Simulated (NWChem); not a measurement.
# CHBFO+ (SMILES [O+]#CBF): SPZ81/IGLO-II

Aim: the electrostatic solvation energy at fixed shape (COSMO, water) of CHBFO+ at SPZ81/IGLO-II, from 2 runs. 

Program for the calculation: NWChem 7.3.0.

1 further run of the same task is left out (set aside as unsound or not needed).

**1. The system as given**

CHBFO+ has 5 atoms, charge +1, and is taken as a singlet. As SMILES, `[O+]#CBF`. The shape is that of a GFN2-xTB optimisation.

Bond lengths: O1–C2 1.103 Å, C2–B3 1.597 Å, B3–F4 1.267 Å, B3–H5 1.177 Å. Angles: O1–C2–B3 170.6°, C2–B3–F4 119.5°, C2–B3–H5 115.9°, F4–B3–H5 124.6°.

**2. A single-point energy at SPZ81/IGLO-II**

run.nw

```
start run
memory total 2200 mb
charge 1
geometry noautosym nocenter noautoz
 O        0.493970      -1.218080       1.588380
 C        0.146750      -0.620160       0.729320
 B       -0.132910       0.380610      -0.483230
 F       -1.214410       0.281190      -1.136490
 H        0.706590       1.176430      -0.697970
end
basis spherical bse
 * library IGLO-II
end
dft
 xc slater perdew81
 grid medium
 print medium
end
task dft energy
```

Run with:

```bash
$ nwchem run.nw > run.out
```

Standard output:

```text
[...]
          Wavefunction type:  closed shell.
          No. of atoms     :     5
          No. of electrons :    28
[...]
          Charge           :     1
          Spin multiplicity:     1
[...]
          AO basis - number of functions:    94
[...]
              XC Information
              --------------
                        Slater Exchange Functional  1.000 local
                Perdew 1981 Correlation Functional  1.000 local
[...]
 d= 0,ls=0.0,diis     1   -236.2669917707 -3.25D+02  2.48D-02  5.32D+00     1.0
[...]
 d= 0,ls=0.0,diis    10   -236.5811247388 -7.83D-07  3.88D-06  1.49D-06     6.4
         Total DFT energy =     -236.581124738760
      One electron energy =     -494.520586056574
           Coulomb energy =      195.600957312934
    Exchange-Corr. energy =      -26.625625385103
 Nuclear repulsion energy =       88.964129389983
[...]
```

Wall time 7.2 s (1 thread of Intel Xeon Platinum 8259CL at 2.50GHz (Skylake/Cascade Lake), shared host); peak memory 0.11 GiB.

**3. A single-point energy at SPZ81/IGLO-II (COSMO water)**

work.nw

```
start work
memory total 2200 mb
charge 1

geometry noautosym nocenter noautoz
  O        0.493970      -1.218080       1.588380
  C        0.146750      -0.620160       0.729320
  B       -0.132910       0.380610      -0.483230
  F       -1.214410       0.281190      -1.136490
  H        0.706590       1.176430      -0.697970
end

basis spherical bse
  * library IGLO-II
end

cosmo
  solvent water
end

dft
  xc slater perdew81
  grid medium
  print low
end

task dft
```

Run with:

```bash
$ nwchem work.nw > work.out
```

Standard output:

```text
[...]
 d= 0,ls=0.0,diis     1   -236.2669917707 -3.25D+02  2.48D-02  5.32D+00     0.9
[...]
 d= 0,ls=0.0,diis     7   -236.6922828335 -1.24D-07  1.52D-06  4.78D-08    10.1
         Total DFT energy =     -236.692282833498
      One electron energy =     -488.732989069650
           Coulomb energy =      195.560971433458
    Exchange-Corr. energy =      -26.628805486922
 Nuclear repulsion energy =       88.964129389983
             COSMO energy =       -5.855589100368
[...]
```

It took 11 s on 1 thread of Intel Xeon Platinum 8259CL at 2.50GHz (Skylake/Cascade Lake), shared host; peak memory 0.11 GiB.

**4. Outcome**

At SPZ81/IGLO-II:

```
                                        quantity          value
                         gas phase: total energy  -236.58112 Eh
                          gas phase: HOMO energy      -16.01 eV
                          gas phase: LUMO energy      -12.04 eV
                        gas phase: HOMO–LUMO gap        3.97 eV
                      COSMO, water: total energy  -236.69228 Eh
        COSMO, water: solvent term in the energy  -291.8 kJ/mol
energy change from gas to solvent at fixed shape      -3.025 eV
```

The solvent model (COSMO, water) lowers the energy by 3.02 eV (−292 kJ/mol) at the same shape. It holds the electrostatic part alone, without cavity or dispersion terms.
